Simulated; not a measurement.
# ReW3: one candidate structure, part 3 of 3

Where does ReW3 go from the start given, Na3As type (P6_3/mmc, No. 194)?

DFT PBE, scalar-relativistic, plane waves, PAW. The steps go on from the part before.

## 4. Full relaxation


Contents of input.yaml:

```yaml
crystal:
  lattice:
    - [4.491839536, 0.0, 0.0]
    - [-2.245919768, 3.8900471479, 0.0]
    - [0.0, 0.0, 7.770392089]
  atoms:
    - { symbol: Re, position: [0.3333333333, 0.6666666667, 0.25] }
    - { symbol: Re, position: [0.6666666667, 0.3333333333, 0.75] }
    - { symbol: W, position: [0.0, 0.0, 0.25] }
    - { symbol: W, position: [0.0, 0.0, 0.75] }
    - { symbol: W, position: [0.3333333333, 0.6666666667, 0.5719420708] }
    - { symbol: W, position: [0.6666666667, 0.3333333333, 0.0719420708] }
    - { symbol: W, position: [0.3333333333, 0.6666666667, 0.9280579292] }
    - { symbol: W, position: [0.6666666667, 0.3333333333, 0.4280579292] }
basis:
  ecutwfc: 420
kpoints:
  mp_grid: { grid: [12, 12, 6] }
hamiltonian:
  xc: pbe
scf:
  occupations: { method: gaussian, width: 0.1 }
output:
  forces: true
  stress: true
  eigenvalues: true
relax:
  adjacent_minimum: "off"
  f_tol: 0.01
  max_steps: 80
  cell: { stress_tol: 0.05 }
```

On the command line:

```bash
$ dft run input.yaml --threads 1 --pin off --max-ram 2560MiB --backend cpu --events-out ev --progress --plain --runs-dir out
```

Log:

```text
Warning: RAYON_NUM_THREADS=1 ignored (pool sized by the plan → 1); use --threads N
Engine: dft, x86_64-unknown-linux-gnu
Pseudopotentials: kind: paw
Pseudopotential: Re, paw, valence charge 15, recommended cutoff 420 eV (normal), Re.paw
Pseudopotential: W, paw, valence charge 14, recommended cutoff 420 eV (normal), W.paw
Functional definition: PBE
  parameter kappa = 0.804
  parameter beta = 0.06672455060314922
  exchange = pbe_x(kappa = kappa, mu = beta*pi^2/3)
  correlation = pbe_c(beta = beta)
Crystal: 8 atoms, lattice volume = 135.776 Å³
Basis set: ecut = 420 eV, 2623 PW (Γ), exchange–correlation on 64×64×108 points (8 copies of the dense FFT grid, shifted against one another)
Bands: 69, of which v1, the nominal top of the filled ones, is band 57 counted from 1 (56 counted from 0)
Symmetry: 24 space group operations
Space group: P63/mmc (ITA 194), of the structure as read, at distance tolerance 5.1e-5 Å
k-points: 76 of 864
Non-local potential: Re, projectors of the file, l = 0: 3, l = 1: 2, l = 2: 2, l = 3: 1
Non-local potential: W, projectors of the file, l = 0: 3, l = 1: 2, l = 2: 2, l = 3: 1
PAW form: soft (Blöchl's): semilocal exchange-correlation on the pseudo side does not see the compensation charge
PAW one-centre angular grid: Re, 590 points (default); XC on 64 Gauss nodes
PAW one-centre angular grid: W, 590 points (default); XC on 64 Gauss nodes
Initial density: superposition of atomic densities (neutral atoms: chi_scale 0, normalization atom), corrected by the library's trained network
Initial wavefunctions: pseudopotential atomic-orbital guess
Functional: x = pbe(κ = 0.804, μ = 0.2195149727645171), c = pbe(β = 0.06672455060314922)
SCF iter   1: F=—  HF=-84040.563556 eV  |F-HF|=—  |Δ(HF+E_count)|=         —  Δρ=7.77e-3  dr2=4.82e-2  ethr=1.77e-3  ⟨swp⟩=4.2  Hψ=17294  notcnv=0
preconditioner: auto → Kerker (q_TF=auto, 2.650 Å⁻¹)  [metal: Δε(μ)=0.008 eV  Ē_g=4.775 eV  σ=0.100 eV  W_gap=0.04  n_scr=36 (ndim 8)  ℏωp=22.5 eV  f_vac=0.000  D(μ)=7.49/eV (n_scr^D=66)]
SCF iter   2: F=—  HF=-84040.559545 eV  |F-HF|=—  |Δ(HF+E_count)|=   4.01e-3  Δρ=4.38e-3  dr2=1.53e-2  ethr=4.22e-5  ⟨swp⟩=1.7  Hψ=6284  notcnv=0  defer=1
SCF iter   3: F=—  HF=-84040.558264 eV  |F-HF|=—  |Δ(HF+E_count)|=   1.28e-3  Δρ=5.20e-4  dr2=3.73e-4  ethr=1.35e-5  ⟨swp⟩=2.1  Hψ=6802  notcnv=0  defer=1
SCF iter   4: F=—  HF=-84040.558256 eV  |F-HF|=—  |Δ(HF+E_count)|=   8.38e-6  Δρ=1.23e-4  dr2=3.02e-5  ethr=3.27e-7  ⟨swp⟩=2.0  Hψ=6765  notcnv=0  defer=1
SCF iter   5: F=—  HF=-84040.558187 eV  |F-HF|=—  |Δ(HF+E_count)|=   6.86e-5  Δρ=3.96e-5  dr2=3.88e-6  ethr=2.65e-8  ⟨swp⟩=2.0  Hψ=6572  notcnv=0  defer=1
SCF iter   6: F=—  HF=-84040.558187 eV  |F-HF|=—  |Δ(HF+E_count)|=   7.94e-7  Δρ=8.74e-6  dr2=1.38e-7  ethr=3.40e-9  ⟨swp⟩=2.0  Hψ=6596  notcnv=0  defer=1
SCF iter   7: F=-84040.558187 eV  HF=-84040.558187 eV  |F-HF|=1.02e-10  |Δ(HF+E_count)|=   1.76e-8  Δρ=1.31e-6  dr2=1.69e-9  ethr=8.77e-11  ⟨swp⟩=8.7  Hψ=18299  notcnv=0
SCF 1 converged in 7 iterations: F = -84040.558187 eV  dr2 = 1.69e-9
relax step   1: F+E_penalty+E_count = -84040.55818651 eV  Δ(F+E_penalty+E_count) = +0.000e0 eV  max|allowed force component| = 3.150e-3 eV/Å  Δτ_max = 0.0000 Å  P = +0.612 GPa  Ω = 135.776 Å³  (7 SCF iters, dr2 threshold 1.00e-7 eV, accepted)
Crystal: 8 atoms, lattice volume = 136.990 Å³
Basis set: ecut = 420 eV, 2647 PW (Γ), exchange–correlation on 64×64×108 points (8 copies of the dense FFT grid, shifted against one another)
Initial density: handed on by an earlier stage of this run
Initial wavefunctions: those handed on with the density
iter 1 solved again at ethr=1.31e-6 eV; its pass at ethr=3.10e-3 eV (dr2=1.49e-3 eV) is discarded
SCF iter   1: F=—  HF=-84040.552901 eV  |F-HF|=—  |Δ(HF+E_count)|=         —  Δρ=7.66e-4  dr2=1.57e-3  ethr=1.31e-6  ⟨swp⟩=3.0  Hψ=24023  notcnv=0
preconditioner: auto → Kerker (q_TF=auto, 2.646 Å⁻¹)  [metal: Δε(μ)=0.004 eV  Ē_g=4.737 eV  σ=0.100 eV  W_gap=0.02  n_scr=36 (ndim 8)  ℏωp=22.4 eV  f_vac=0.000  D(μ)=7.65/eV (n_scr^D=66)]
SCF iter   2: F=—  HF=-84040.552712 eV  |F-HF|=—  |Δ(HF+E_count)|=   1.89e-4  Δρ=3.92e-4  dr2=3.96e-4  ethr=1.31e-6  ⟨swp⟩=1.2  Hψ=5339  notcnv=0
SCF iter   3: F=—  HF=-84040.552558 eV  |F-HF|=—  |Δ(HF+E_count)|=   1.54e-4  Δρ=9.38e-5  dr2=2.86e-5  ethr=3.47e-7  ⟨swp⟩=2.2  Hψ=6663  notcnv=0
SCF iter   4: F=—  HF=-84040.552549 eV  |F-HF|=—  |Δ(HF+E_count)|=   9.14e-6  Δρ=2.88e-5  dr2=1.64e-6  ethr=2.51e-8  ⟨swp⟩=2.0  Hψ=6914  notcnv=0
iter 5 did not close the SCF: its close was put off for the readings that it lacked (scf_convergence_deferred on its scf_iter line)
SCF iter   5: F=-84040.552549 eV  HF=-84040.552549 eV  |F-HF|=2.43e-9  |Δ(HF+E_count)|=   3.08e-7  Δρ=5.34e-6  dr2=3.17e-8  ethr=1.44e-9  ⟨swp⟩=2.0  Hψ=7108  notcnv=0
SCF iter   6: F=-84040.552549 eV  HF=-84040.552549 eV  |F-HF|=1.02e-10  |Δ(HF+E_count)|=   4.28e-9  Δρ=9.77e-7  dr2=1.08e-9  ethr=2.78e-11  ⟨swp⟩=1.6  Hψ=12941  notcnv=0
SCF 2 converged in 6 iterations: F = -84040.552549 eV  dr2 = 1.08e-9
relax step   2: F+E_penalty+E_count = -84040.55254865 eV  Δ(F+E_penalty+E_count) = +5.638e-3 eV  max|allowed force component| = 3.703e-2 eV/Å  Δτ_max = 0.0002 Å  P = -1.806 GPa  Ω = 136.990 Å³  energy of the carried Pulay correction = -6.516e-4 eV  (6 SCF iters, dr2 threshold 8.00e-7 eV, rejected (line search))
Crystal: 8 atoms, lattice volume = 136.083 Å³
Basis set: ecut = 420 eV, 2635 PW (Γ), exchange–correlation on 64×64×108 points (8 copies of the dense FFT grid, shifted against one another)
iter 1 solved again at ethr=6.25e-7 eV; its pass at ethr=3.10e-3 eV (dr2=7.12e-4 eV) is discarded
SCF iter   1: F=—  HF=-84040.558997 eV  |F-HF|=—  |Δ(HF+E_count)|=         —  Δρ=5.22e-4  dr2=7.64e-4  ethr=6.25e-7  ⟨swp⟩=2.9  Hψ=24531  notcnv=0
preconditioner: auto → Kerker (q_TF=auto, 2.649 Å⁻¹)  [metal: Δε(μ)=0.005 eV  Ē_g=4.772 eV  σ=0.100 eV  W_gap=0.03  n_scr=36 (ndim 8)  ℏωp=22.5 eV  f_vac=0.000  D(μ)=7.57/eV (n_scr^D=66)]
SCF iter   2: F=—  HF=-84040.558904 eV  |F-HF|=—  |Δ(HF+E_count)|=   9.21e-5  Δρ=2.74e-4  dr2=2.09e-4  ethr=6.25e-7  ⟨swp⟩=1.1  Hψ=5329  notcnv=0
SCF iter   3: F=—  HF=-84040.558860 eV  |F-HF|=—  |Δ(HF+E_count)|=   4.48e-5  Δρ=6.40e-5  dr2=1.29e-5  ethr=1.83e-7  ⟨swp⟩=2.1  Hψ=6615  notcnv=0
SCF iter   4: F=—  HF=-84040.558790 eV  |F-HF|=—  |Δ(HF+E_count)|=   6.98e-5  Δρ=1.73e-5  dr2=5.35e-7  ethr=1.13e-8  ⟨swp⟩=2.0  Hψ=6963  notcnv=0
SCF iter   5: F=—  HF=-84040.558790 eV  |F-HF|=—  |Δ(HF+E_count)|=   2.16e-7  Δρ=3.50e-6  dr2=1.46e-8  ethr=4.69e-10  ⟨swp⟩=2.0  Hψ=7046  notcnv=0
SCF iter   6: F=—  HF=-84040.558790 eV  |F-HF|=—  |Δ(HF+E_count)|=   2.21e-9  Δρ=6.35e-7  dr2=5.24e-10  ethr=1.28e-11  ⟨swp⟩=2.0  Hψ=7013  notcnv=0
SCF iter   7: F=-84040.558790 eV  HF=-84040.558790 eV  |F-HF|=4.37e-11  |Δ(HF+E_count)|=  1.16e-10  Δρ=1.07e-7  dr2=1.51e-11  ethr=1.00e-12  ⟨swp⟩=5.0  Hψ=17554  notcnv=0
SCF 3 converged in 7 iterations: F = -84040.558790 eV  dr2 = 1.51e-11
relax step   3: F+E_penalty+E_count = -84040.55879005 eV  Δ(F+E_penalty+E_count) = -6.035e-4 eV  max|allowed force component| = 2.253e-3 eV/Å  Δτ_max = 0.0006 Å  P = -0.020 GPa  Ω = 136.083 Å³  energy of the carried Pulay correction = -1.640e-4 eV  (7 SCF iters, accepted)
Initial wavefunctions: pseudopotential atomic-orbital guess (no wavefunctions were taken with the density)
iter 1 solved again at ethr=3.99e-8 eV; its pass at ethr=3.10e-3 eV (dr2=4.55e-5 eV) is discarded
SCF iter   1: F=—  HF=-84040.559025 eV  |F-HF|=—  |Δ(HF+E_count)|=         —  Δρ=5.03e-5  dr2=8.03e-8  ethr=3.99e-8  ⟨swp⟩=3.9  Hψ=32128  notcnv=0
preconditioner: auto → Kerker (q_TF=auto, 2.649 Å⁻¹)  [metal: Δε(μ)=0.004 eV  Ē_g=4.771 eV  σ=0.100 eV  W_gap=0.02  n_scr=36 (ndim 8)  ℏωp=22.5 eV  f_vac=0.000  D(μ)=7.58/eV (n_scr^D=66)]
SCF iter   2: F=—  HF=-84040.558963 eV  |F-HF|=—  |Δ(HF+E_count)|=   6.17e-5  Δρ=2.56e-5  dr2=2.09e-8  ethr=7.04e-11  ⟨swp⟩=2.7  Hψ=9064  notcnv=0
iter 3 did not close the SCF: its close was put off for the readings that it lacked (scf_convergence_deferred on its scf_iter line)
SCF iter   3: F=-84040.558965 eV  HF=-84040.558965 eV  |F-HF|=1.46e-11  |Δ(HF+E_count)|=   1.78e-6  Δρ=2.77e-7  dr2=5.26e-11  ethr=1.84e-11  ⟨swp⟩=1.0  Hψ=5244  notcnv=0
iter 4 did not close the SCF: its close was put off for the readings that it lacked (scf_convergence_deferred on its scf_iter line)
SCF iter   4: F=-84040.558965 eV  HF=-84040.558965 eV  |F-HF|=1.46e-11  |Δ(HF+E_count)|=    0.00e0  Δρ=1.06e-7  dr2=6.15e-12  ethr=1.00e-12  ⟨swp⟩=1.2  Hψ=5292  notcnv=0
iter 5 did not close the SCF: its close was put off for the readings that it lacked (scf_convergence_deferred on its scf_iter line)
SCF iter   5: F=-84040.558965 eV  HF=-84040.558965 eV  |F-HF|=0.00e0  |Δ(HF+E_count)|=    0.00e0  Δρ=2.44e-8  dr2=6.20e-13  ethr=1.00e-12  ⟨swp⟩=1.0  Hψ=5244  notcnv=0
iter 6 did not close the SCF: its close was put off for the readings that it lacked (scf_convergence_deferred on its scf_iter line)
SCF iter   6: F=-84040.558965 eV  HF=-84040.558965 eV  |F-HF|=2.91e-11  |Δ(HF+E_count)|=    0.00e0  Δρ=3.89e-9  dr2=1.89e-14  ethr=1.00e-12  ⟨swp⟩=1.0  Hψ=5244  notcnv=0
SCF iter   7: F=-84040.558965 eV  HF=-84040.558965 eV  |F-HF|=4.37e-11  |Δ(HF+E_count)|=    0.00e0  Δρ=9.49e-10  dr2=1.55e-15  ethr=1.00e-12  ⟨swp⟩=2.0  Hψ=12182  notcnv=0
SCF 4 converged in 7 iterations: F = -84040.558965 eV  dr2 = 1.55e-15
relax step   4: F+E_penalty+E_count = -84040.55896476 eV  Δ(F+E_penalty+E_count) = -1.747e-4 eV  max|allowed force component| = 2.251e-3 eV/Å  Δτ_max = 0.0000 Å  P = -0.020 GPa  Ω = 136.083 Å³  stress off target by 4.93e-2 GPa  SCF on the basis re-selected at this cell (its energy is not comparable with the rows above)  (7 SCF iters)
basis re-selected at this cell: Δ(F+E_penalty+E_count) = -1.747e-4 eV, ΔP = -0.000 GPa vs the last step (what re-selecting the basis moved, of the pressure what is left beyond the Pulay correction that the steps carried, after the strain that the cell walked since its last selection, with what the two solves' SCF thresholds leave and, on support functions, any second-order correction that the steps lacked; it is no measure of the basis error at this ecutwfc). This SCF's stress stands 4.93e-2 GPa from its target on what of the cell is left free (relax.cell.stress_tol is 5.00e-2 GPa) and its largest allowed force component is 2.25e-3 eV/Å (relax.f_tol is 1.00e-2 eV/Å): within both
SCF converged after 7 iterations
Free energy (F): -84040.558965 eV
Harris-Foulkes:  -84040.558965 eV  (|F-HF|=4.37e-11)
Internal energy: -84040.521050 eV  (E = F + TS)
E sigma→0 (E₀):  -84040.540007 eV
Entropy (-TS):   -0.037915 eV (-4.739 meV/atom)
Fermi energy:    20.618619 eV
--- Per-component energies (eV) ---
  E_band       = -881.411669
  E_kinetic    = 3775.887666
  E_local      = -6117.416368  (includes V_loc(G=0)·N_el)
  E_nonlocal   = 103.233617
  E_hartree    = 2214.525181
  E_xc         = -2404.816254
  E_vxc        = -2034.544555  (∫ρ·V_xc dr)
  E_paw        = -68693.431124  (= ΣΔE_a)
  E_vpaw       = -1037.621885  (= ΣTr[D̂ρ^β])
  E_aug_tail   = -0.000509  (compensation charges beyond the density's cutoff)
  E_ewald      = -12918.503259
  E_smearing   = -0.037915  (= −TS)
  E_closure    = 0.000000  (closes the sum)
  Σ components = -84040.558965   (vs F -84040.558965, Δ=0.00e0)
--- Forces (eV/Å), atoms counted from 1 ---
  atom   1  Re    -0.00000000    -0.00000000    -0.00000000
  atom   2  Re     0.00000000     0.00000000     0.00000000
  atom   3  W      0.00000000     0.00000000     0.00000000
  atom   4  W     -0.00000000    -0.00000000    -0.00000000
  atom   5  W     -0.00000000     0.00000000     0.00225080
  atom   6  W     -0.00000000    -0.00000000     0.00225080
  atom   7  W      0.00000000     0.00000000    -0.00225080
  atom   8  W     -0.00000000    -0.00000000    -0.00225080
  max |Σ_I F_I| component: 5.44e-17 eV/Å
--- Stress (GPa, compression-positive) ---
       -0.005484       0.000000       0.000000
        0.000000      -0.005484       0.000000
        0.000000       0.000000      -0.049331
  P = ⅓ Tr σ = -0.0201 GPa (-0.201 kbar)
--- Band table (eV; the first three rows and the last of 76) ---
  k-point 0: bands = ["-58.9839", "-58.9834", "-53.3353", "-53.3219", "-53.2843", "-53.2805", "-53.2390", "-53.2208", "-21.2206", "-21.1871", "-20.9442", "-20.9442", "-20.9356", "-20.9356", "-17.8345", "-17.7748", "-17.7591", "-17.7591", "-17.7149", "-17.6959", "-17.6363", "-17.6363", "-17.5756", "-17.5756", "-17.3546", "-17.3546", "-17.3272", "-17.2816", "-17.2816", "-17.2217", "-17.1998", "-17.1998", "11.5461", "14.0211", "15.3498", "15.5391", "15.9963", "15.9963", "16.5020", "16.5020", "16.5407", "16.5407", "17.0022", "17.0022", "17.2571", "17.7767", "18.1385", "18.1385", "18.6431", "18.6431", "19.6072", "19.8492", "19.8492", "19.9826", "19.9826", "20.5718", "20.5718", "21.4094", "21.4094", "22.0399", "22.2151", "22.2918", "22.2918", "23.3206", "23.3983", "23.4015", "23.4015", "23.4267", "23.4267"]
  k-point 1: bands = ["-58.9839", "-58.9834", "-53.3345", "-53.3230", "-53.2841", "-53.2810", "-53.2374", "-53.2218", "-21.2201", "-21.1913", "-20.9436", "-20.9436", "-20.9362", "-20.9362", "-17.8099", "-17.7548", "-17.7548", "-17.7514", "-17.7131", "-17.6970", "-17.6587", "-17.6587", "-17.5491", "-17.5491", "-17.3730", "-17.3730", "-17.3470", "-17.2687", "-17.2687", "-17.2484", "-17.2028", "-17.2028", "11.6545", "13.6796", "15.4250", "15.9553", "15.9553", "15.9865", "16.2138", "16.2138", "16.8874", "16.8874", "17.0897", "17.0897", "17.1785", "17.8840", "18.1099", "18.1099", "18.5608", "18.5608", "19.3090", "19.9542", "19.9542", "20.0061", "20.0061", "20.4994", "20.4994", "21.3286", "21.3286", "21.7170", "22.0565", "22.1210", "22.3443", "22.3443", "23.2889", "23.2889", "23.4187", "23.4187", "23.5126"]
  k-point 2: bands = ["-58.9838", "-58.9835", "-53.3324", "-53.3257", "-53.2837", "-53.2820", "-53.2335", "-53.2246", "-21.2177", "-21.2010", "-20.9421", "-20.9421", "-20.9378", "-20.9378", "-17.7490", "-17.7419", "-17.7419", "-17.7152", "-17.6994", "-17.6947", "-17.6920", "-17.6920", "-17.5038", "-17.5038", "-17.4111", "-17.4111", "-17.3873", "-17.3166", "-17.2465", "-17.2465", "-17.2119", "-17.2119", "11.9679", "13.0559", "15.8088", "15.8945", "15.8945", "16.0013", "16.0013", "16.7376", "16.8748", "17.2336", "17.2336", "17.2713", "17.2713", "18.0577", "18.0577", "18.0656", "18.3515", "18.3515", "18.8418", "20.0726", "20.0726", "20.2423", "20.2423", "20.3443", "20.3443", "20.4010", "21.0472", "21.0472", "21.9002", "21.9422", "22.5284", "22.5284", "23.0666", "23.0666", "23.4212", "23.4212", "23.4966"]
  k-point 75: bands = ["-58.9830", "-58.9830", "-53.3156", "-53.3156", "-53.2769", "-53.2769", "-53.2499", "-53.2499", "-21.2147", "-21.2147", "-20.9635", "-20.9635", "-20.9005", "-20.9005", "-17.8242", "-17.8242", "-17.7599", "-17.7599", "-17.7488", "-17.7488", "-17.5969", "-17.5969", "-17.4430", "-17.4430", "-17.4229", "-17.4229", "-17.3335", "-17.3335", "-17.2407", "-17.2407", "-17.2296", "-17.2296", "15.0908", "15.0908", "15.2924", "15.2924", "15.6644", "15.6644", "15.7717", "15.7717", "16.7983", "16.7983", "17.7790", "17.7790", "18.1953", "18.1953", "18.5623", "18.5623", "18.6106", "18.6106", "18.8186", "18.8186", "19.0522", "19.0522", "19.7204", "19.7204", "20.1131", "20.1131", "20.4003", "20.4003", "21.9668", "21.9668", "22.2195", "22.2195", "22.5643", "22.5643", "23.1552", "23.1552", "23.8850"]
--- Relaxed structure (3 steps of the walk, 2 accepted, 1 SCFs on fresh bases) ---
  F+E_penalty+E_count = -84040.55896476 eV   max|allowed force component| = 2.251e-3 eV/Å   (the final SCF, on the basis selected at the relaxed cell)
  cell:  # Å, volume = 136.0833 Å³
    - [4.497152232205686, 0.0, -8.991098521418918e-20]
    - [-2.248576116102843, 3.8946480777760186, 4.4955492607094493e-20]
    - [-1.5553619015620795e-19, -1.941115970762978e-34, 7.76960737721039]
  atoms:
    - { symbol: Re, position: [0.33333333333333326, 0.6666666666666665, 0.25] }
    - { symbol: Re, position: [0.6666666666666665, 0.33333333333333326, 0.7500000000000001] }
    - { symbol: W, position: [1.1886598875514971e-34, 2.6611177339253236e-34, 0.25] }
    - { symbol: W, position: [-1.986115255149337e-34, -2.6198600946396592e-34, 0.7500000000000001] }
    - { symbol: W, position: [0.33333333333333326, 0.6666666666666665, 0.5720188514016924] }
    - { symbol: W, position: [0.6666666666666665, 0.33333333333333326, 0.07201885140169231] }
    - { symbol: W, position: [0.33333333333333326, 0.6666666666666665, 0.9279811485983077] }
    - { symbol: W, position: [0.6666666666666665, 0.33333333333333326, 0.42798114859830766] }
```

Run time: 79 s. Hardware: 1 thread of Intel Xeon 6975P-C (Granite Rapids), shared host; peak memory 0.81 GiB.

The steps of the relaxation:

```csv
step,E - E(step 1) (eV/cell),largest force component (eV/Å),pressure (GPa),volume (Å³)
1,0.0000,0.0032,0.61,135.78
2,0.0056,0.0370,-1.81,136.99
3,-0.0006,0.0023,-0.02,136.08
4,-0.0008,0.0023,-0.02,136.08
```

Step 1 is the start. Step 4 repeats the geometry before it on a plane-wave basis chosen anew for that cell, so its energy need not be comparable with the rows above. Step 2 was tried and not accepted.

|  | before | after | change |
| --- | --- | --- | --- |
| a (Å) | 4.492 | 4.497 | +0.1 % |
| b (Å) | 4.492 | 4.497 | +0.1 % |
| c (Å) | 7.770 | 7.770 | 0.0 % |
| volume (Å³/atom) | 16.97 | 17.01 | +0.2 % |
| shortest distance (Å) | 2.502 | 2.502 | 0.0 % |
| space group (0.01 Å) | P6_3/mmc | P6_3/mmc | same |

Forces and stress were held to the start's 24 operations: a distortion of lower symmetry was not tested.

## 5. Results

What follows sums up all 3 parts. Changes of volume or cell count from the first structure of part 1.

Formation energies count from the elements, computed with the same settings in runs not shown here.

```
                          quantity                                                                       value
                              cell  a = 4.497 Å, b = 4.497 Å, c = 7.770 Å, α = 90.00°, β = 90.00°, γ = 120.00°
                       space group                                                          P6_3/mmc (No. 194)
                            volume                                                               17.01 Å³/atom
                   gap on the mesh                                                                none (metal)
formation energy from the elements                                                              +0.570 eV/atom
```

What this shows: The space group stayed P6_3/mmc, and from the first guess the volume went from 17.05 to 17.01 Å³/atom. The formation energy of +0.57 eV/atom is positive, so the elements lie lower than this structure; another structure of the compound can lie lower. Spin-orbit coupling is left out for Re, W.
